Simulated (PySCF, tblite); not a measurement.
**C6H10BF3: geometry, infrared bands and NMR shifts**

Wanted: the infrared bands and NMR shifts of C6H10BF3 (`BC(C)(C)CC(F)=C(F)F`), by calculation.

Computed with tblite 0.8.0 and PySCF 2.14.0, with density-fitted response routines of our own, on a single molecule in the gas phase. Atoms are numbered from 0 throughout.

**1. The starting structure**

20 atoms, charge 0, multiplicity 1; geometry from: force field or distance geometry start.

Bonds of the start (Å): B0–C1 1.58, C1–C2 1.50, C1–C3 1.51, C1–C4 1.51, C4–C5 1.50, C5–F6 1.36, C5–C7 1.34, C7–F8 1.35, C7–F9 1.36, B0–H10 1.17, B0–H11 1.19, C2–H12 1.13, C2–H13 1.11, C2–H14 1.12, C3–H15 1.10, C3–H16 1.12, C3–H17 1.10, C4–H18 1.10, C4–H19 1.10.

**2. Geometry optimisation with GFN2-xTB**

Job settings and geometry (Å):

```
{"job": {"kind": "relax", "xc": "GFN2-xTB", "basis": "xTB"}, "charge": 0, "multiplicity": 1}
B     -1.159100     0.286400     1.485000
C     -0.694200    -0.159200     0.038200
C     -0.813100     1.025200    -0.866600
C     -1.589200    -1.296700    -0.408100
C      0.705400    -0.715100     0.073000
C      1.708500     0.297300     0.555000
F      1.624100     0.843400     1.796300
C      2.681800     0.612100    -0.303100
F      3.665700     1.495000    -0.025200
F      2.697600     0.023600    -1.527500
H     -1.449300    -0.457700     2.343500
H     -1.162300     1.443800     1.740400
H     -1.561000     1.705300    -0.370400
H     -1.226200     0.743900    -1.856700
H      0.169700     1.551800    -0.999800
H     -1.382700    -1.469300    -1.479700
H     -1.286600    -2.188000     0.204700
H     -2.660200    -1.074700    -0.276900
H      0.766400    -1.548000     0.794900
H      0.959700    -1.108500    -0.919800
```

On the command line:

```console
$ OMP_NUM_THREADS=1 python probes_run.py task.json out
```

This one command runs all jobs of the session in turn.

Output:

```text
step      E/eV     max force
  0    -906.51181    1.819
  1    -906.72924    1.121
  2    -906.83885    0.706
  3    -906.89310    0.731
  4    -906.94871    0.667
  5    -906.97558    0.462
  6    -906.99553    0.343
  7    -907.01158    0.257
  8    -907.02163    0.295
  9    -907.03133    0.266
 10    -907.04173    0.312
 11    -907.05241    0.329
 12    -907.06058    0.197
 13    -907.06630    0.161
 14    -907.07180    0.199
 15    -907.07804    0.284
 16    -907.08362    0.228
 17    -907.08774    0.129
 18    -907.09118    0.124
 19    -907.09525    0.199
 20    -907.10048    0.253
 21    -907.10609    0.211
 22    -907.11148    0.247
 23    -907.11749    0.230
 24    -907.12524    0.325
 25    -907.13411    0.319
 26    -907.14172    0.199
 27    -907.14761    0.180
 28    -907.15300    0.215
 29    -907.15926    0.288
 30    -907.16623    0.255
 31    -907.17021    0.240
 32    -907.17552    0.238
 33    -907.17906    0.189
 34    -907.18679    0.146
 35    -907.18984    0.157
 36    -907.19472    0.152
 37    -907.19762    0.133
 38    -907.20131    0.124
 39    -907.20455    0.110
 40    -907.20679    0.138
 41    -907.20837    0.070
 42    -907.20932    0.055
 43    -907.21020    0.055
 44    -907.21079    0.051
 45    -907.21138    0.050
 46    -907.21183    0.038
 47    -907.21233    0.047
 48    -907.21281    0.052
 49    -907.21323    0.051
 50    -907.21351    0.039
 51    -907.21371    0.029
 52    -907.21388    0.030
 53    -907.21404    0.026
 54    -907.21419    0.027
 55    -907.21434    0.027
 56    -907.21450    0.034
 57    -907.21467    0.032
 58    -907.21485    0.033
 59    -907.21503    0.031
 60    -907.21523    0.034
 61    -907.21545    0.041
 62    -907.21569    0.037
 63    -907.21593    0.042
 64    -907.21614    0.029
 65    -907.21631    0.025
 66    -907.21645    0.023
 67    -907.21658    0.028
 68    -907.21672    0.025
 69    -907.21683    0.025
 70    -907.21691    0.025
 71    -907.21700    0.021
 72    -907.21709    0.025
 73    -907.21721    0.023
 74    -907.21731    0.019
 75    -907.21737    0.015
 76    -907.21742    0.017
 77    -907.21747    0.016
 78    -907.21752    0.015
 79    -907.21757    0.013
 80    -907.21760    0.008
```

Step by step: (not every step is listed)

```csv
step,energy from step 0 (eV),largest force (eV/Å)
0,0.0000,1.8187
1,-0.2174,1.1209
2,-0.3270,0.7059
3,-0.3813,0.7314
4,-0.4369,0.6667
5,-0.4638,0.4616
6,-0.4837,0.3432
7,-0.4998,0.2571
8,-0.5098,0.2955
14,-0.5600,0.1993
20,-0.5887,0.2528
26,-0.6299,0.1988
32,-0.6637,0.2377
38,-0.6895,0.1241
44,-0.6990,0.0510
50,-0.7017,0.0391
56,-0.7027,0.0344
62,-0.7039,0.0373
68,-0.7049,0.0255
74,-0.7055,0.0193
75,-0.7056,0.0153
76,-0.7056,0.0166
77,-0.7057,0.0155
78,-0.7057,0.0147
79,-0.7058,0.0127
80,-0.7058,0.0081
```

Close pairs (by a distance rule), those that changed most:

```csv
bond,before (Å),after (Å),change (Å)
C1–C4,1.506,1.551,+0.045
C2–H12,1.126,1.087,-0.039
C1–C2,1.495,1.533,+0.038
C3–H16,1.123,1.087,-0.036
C2–H14,1.123,1.088,-0.035
C7–F9,1.359,1.331,-0.028
C1–C3,1.515,1.540,+0.026
C7–F8,1.351,1.327,-0.024
```

The final coordinates are the input of the step that follows.

**3. Harmonic vibrations with GFN2-xTB**

Job settings and geometry (Å):

```
{"job": {"kind": "ir", "xc": "GFN2-xTB", "basis": "xTB"}, "charge": 0, "multiplicity": 1}
B     -1.037684     0.312738     1.582700
C     -0.713964    -0.138457     0.091011
C     -0.796941     0.995468    -0.937431
C     -1.726670    -1.228606    -0.306542
C      0.697308    -0.777478     0.016335
C      1.746190     0.184151     0.453717
F      1.647565     0.609271     1.731397
C      2.728918     0.669994    -0.292993
F      3.657483     1.535654     0.093485
F      2.917805     0.318054    -1.562432
H     -0.939053    -0.468512     2.444569
H     -1.423829     1.388915     1.813903
H     -1.805667     1.399498    -0.965912
H     -0.544809     0.635780    -1.934572
H     -0.117320     1.805515    -0.682768
H     -1.539853    -1.561479    -1.326298
H     -1.660618    -2.087057     0.357072
H     -2.739215    -0.836321    -0.254608
H      0.729737    -1.645378     0.678934
H      0.915469    -1.101071    -1.002601
```

Output:

```text
mode    cm-1     km/mol
  1      22.9      0.73
  2      41.1      1.15
  3      88.0      2.21
  4     126.7      4.44
  5     181.6      1.85
  6     192.5      2.03
  7     209.4      0.15
  8     243.5      0.33
  9     268.5      1.44
 10     280.0      0.94
 11     335.8      1.49
 12     367.2      0.14
 13     376.7      7.22
 14     417.1      1.46
 15     430.6     11.33
 16     455.3      7.35
 17     492.6      1.09
 18     572.7      5.57
 19     760.5      2.06
 20     785.6      9.17
 21     815.8     17.13
 22     819.3    176.62
 23     902.1      1.88
 24     936.9     22.94
 25     966.0      2.82
 26     977.8     21.76
 27    1023.9      3.19
 28    1046.7    198.18
 29    1144.4     73.18
 30    1168.8     32.64
 31    1183.0     19.75
 32    1195.5    147.73
 33    1202.9    105.82
 34    1228.1     64.74
 35    1270.6      8.50
 36    1295.8     13.04
 37    1404.0      2.52
 38    1422.7      2.19
 39    1443.8      3.70
 40    1492.0      0.86
 41    1499.2      2.63
 42    1504.3      4.02
 43    1511.9      6.03
 44    1784.3     61.94
 45    2660.8     73.89
 46    2701.1    109.06
 47    2971.1     14.19
 48    2989.3     10.95
 49    3009.3     10.36
 50    3014.7     66.53
 51    3034.8     29.32
 52    3038.2     25.39
 53    3044.2     27.95
 54    3048.3     39.18
```

Which atoms move in the most intense modes:

```csv
cm⁻¹,km/mol,atoms
819,176.6,"H10 34 %, H11 31 %, B0 26 %"
1047,198.2,"C5 21 %, H19 20 %, C7 12 %"
1144,73.2,"H18 35 %, C1 20 %"
1196,147.7,"C7 65 %, F9 14 %"
1203,105.8,"C1 32 %, H10 13 %"
2661,73.9,"H10 59 %, H11 37 %"
2701,109.1,"H11 55 %, H10 34 %, B0 11 %"
3015,66.5,"H15 73 %, H13 18 %"
```

**4. NMR shieldings: PBE0/pcSseg-1**

Same as in step 3 but for these lines:

```diff
@@ -1,2 +1,2 @@
-{"job": {"kind": "ir", "xc": "GFN2-xTB", "basis": "xTB"}, "charge": 0, "multiplicity": 1}
+{"job": {"kind": "nmr", "xc": "PBE0", "basis": "pcSseg-1"}, "charge": 0, "multiplicity": 1}
 B     -1.037684     0.312738     1.582700
```

Level: GIAO PBE0/pcSseg-1 NMR shielding, non-relativistic, gas phase.

Output:

```text
coarse grid: 17064 points
cycle   1  E = -558.1196162150  dE =  1.243e+00  |g| = 7.764e-01  |ddm| = 3.913e+00
cycle   2  E = -558.0069381327  dE =  1.127e-01  |g| = 1.138e+00  |ddm| = 1.330e+00
cycle   3  E = -558.2316951098  dE = -2.248e-01  |g| = 9.460e-02  |ddm| = 8.339e-01
cycle   4  E = -558.2329643915  dE = -1.269e-03  |g| = 5.057e-02  |ddm| = 1.037e-01
cycle   5  E = -558.2334614371  dE = -4.970e-04  |g| = 1.194e-02  |ddm| = 4.974e-02
cycle   6  E = -558.2334850717  dE = -2.363e-05  |g| = 4.848e-03  |ddm| = 1.309e-02
cycle   7  E = -558.2334901932  dE = -5.121e-06  |g| = 8.973e-04  |ddm| = 4.565e-03
final grid: 166992 points
cycle   8  E = -558.3118272720  dE = -8.912e-05  |g| = 1.021e-02  |ddm| = 4.858e-02
cycle   9  E = -558.3118090255  dE =  1.825e-05  |g| = 1.399e-02  |ddm| = 2.102e-02
cycle  10  E = -558.3118524183  dE = -4.339e-05  |g| = 1.625e-03  |ddm| = 1.232e-02
cycle  11  E = -558.3118528997  dE = -4.814e-07  |g| = 4.305e-04  |ddm| = 1.516e-03
cycle  12  E = -558.3118529367  dE = -3.702e-08  |g| = 1.636e-04  |ddm| = 4.843e-04
cycle  13  E = -558.3118529425  dE = -5.806e-09  |g| = 4.241e-05  |ddm| = 1.696e-04
cycle  14  E = -558.3118529428  dE = -3.358e-10  |g| = 1.249e-05  |ddm| = 4.350e-05
converged SCF energy = -558.3118529428

GIAO shielding tensors (ppm)
atom      isotropic    diamagn.    paramagn.     s11        s22        s33       span
  0 B       12.183     194.316    -182.133    -57.809    -25.849    120.207    178.016
  1 C      152.431     249.111     -96.681    133.480    149.005    174.807     41.326
  2 C      159.229     248.285     -89.056    135.238    159.544    182.906     47.669
  3 C      163.961     246.595     -82.634    142.118    160.188    189.577     47.459
  4 C      141.214     251.233    -110.020    126.329    134.168    163.144     36.814
  5 C       49.519     253.032    -203.513     11.426     54.234     82.898     71.472
  6 F      359.763     474.017    -114.254    299.709    373.366    406.213    106.504
  7 C       19.274     251.373    -232.099    -45.081     46.235     56.668    101.748
  8 F      276.239     468.903    -192.664    251.099    285.639    291.980     40.881
  9 F      296.083     475.567    -179.484    249.194    301.552    337.504     88.311
 10 H       24.201      31.377      -7.176     15.533     27.552     29.519     13.986
 11 H       24.197      31.225      -7.029     16.260     27.668     28.662     12.402
 12 H       30.325      31.529      -1.203     26.441     27.550     36.985     10.544
 13 H       31.161      32.122      -0.960     28.027     29.074     36.383      8.357
 14 H       29.886      31.982      -2.097     25.322     29.188     35.147      9.825
 15 H       30.715      30.617       0.098     27.329     28.753     36.064      8.735
 16 H       30.649      30.534       0.115     25.713     28.360     37.872     12.159
 17 H       30.750      29.992       0.758     26.071     28.224     37.954     11.883
 18 H       28.861      31.677      -2.817     24.069     28.392     34.122     10.053
 19 H       29.541      33.423      -3.882     25.727     29.425     33.471      7.744
```

Run time: 73 s. Hardware: 1 thread of Arm Neoverse N1, shared host; peak memory 0.98 GiB.

Shifts follow as δ = σ(reference) − σ, with reference shieldings (ppm) from runs at the same level and on the same kind of geometry: ¹H TMS 31.72, ¹³C TMS 186.9, ¹⁹F CFCl3 170.9, ¹¹B BF3·OEt2 100.1. The references are single molecules in the gas phase. Atoms listed in one row are averaged.

```csv
atoms,environment,σ (ppm),δ (ppm),δ scaled to CDCl3
C7,fully substituted alkene carbon,19.3,167.7,161.7
C5,fully substituted alkene carbon,49.5,137.4,132.2
C4,allylic sp3 CH2,141.2,45.7,42.7
C1,fully substituted sp3 carbon bonded to B,152.4,34.5,31.8
"C2, C3",methyl carbon,161.6,25.3,22.8
"H10, H11",hydrogen on a boron bonded to C,24.20,7.52,–
"H18, H19",hydrogen on an allylic sp3 CH2,29.20,2.52,2.48
"H12, H13, H14, H15, H16, H17",hydrogen on a methyl carbon,30.58,1.14,1.18
B0,"boron bonded to C, 2 H",12.2,87.9,–
F8,vinylic fluorine,276.2,-105.3,–
F9,vinylic fluorine,296.1,-125.1,–
F6,vinylic fluorine,359.8,-188.8,–
```

The scaled column applies a straight-line fit of computed shieldings to shifts measured in CDCl3, and one for carbons that bear F (root-mean-square error 0.16 ppm for H, 1.9 ppm for C).

Charges from the same density, by scheme (e):

```csv
atoms,Mulliken,IAO,Hirshfeld,ESP fit
B0,0.25,0.06,0.14,0.18
C1,-0.73,-0.08,-0.04,0.58
"C2, C3",-0.15,-0.41,-0.12,-0.56
C4,-0.09,-0.27,-0.07,-0.44
C5,0.08,0.19,0.05,0.02
F6,-0.27,-0.25,-0.06,-0.13
C7,0.57,0.50,0.14,0.35
F8,-0.24,-0.24,-0.07,-0.14
F9,-0.24,-0.25,-0.06,-0.15
```

Mayer bond orders: B0–C1 0.90, C1–C2 1.01, C1–C3 1.03, C1–C4 0.98, C4–C5 1.03, C5–F6 0.92, C5–C7 1.75, C7–F8 1.01, C7–F9 1.01.

**5. Outcome**

| quantity | value |
| --- | --- |
| strongest single infrared mode (GFN2-xTB) | 1047 cm⁻¹, 198 km/mol |
| zero-point energy (GFN2-xTB) | 93.5 kcal/mol |
| ¹³C shifts against TMS (PBE0/pcSseg-1) | 167.7, 137.4, 45.7, 34.5, 25.3 ppm |
| ¹H shifts against TMS (PBE0/pcSseg-1) | 7.52, 2.52, 1.14 ppm |
| ¹¹B shifts against BF3·OEt2 (PBE0/pcSseg-1) | 87.9 ppm |
| ¹⁹F shifts against CFCl3 (PBE0/pcSseg-1) | -105.3, -125.1, -188.8 ppm |

In words: Over 80 steps the energy fell by 0.706 eV; of the bonded pairs, C1–C4 changed most, 1.506 to 1.551 Å. All 54 modes are real, so the xTB geometry is a minimum. The strongest single mode, at 1047 cm⁻¹, is spread over many atoms; the largest shares are those of C5, H19. Unscaled tight-binding wavenumbers are off by several per cent, some by more. Its intensities can rank the bands wrongly. At PBE0/pcSseg-1: Shielding is most anisotropic at B0 (span 178 ppm, paramagnetic term -182 ppm).
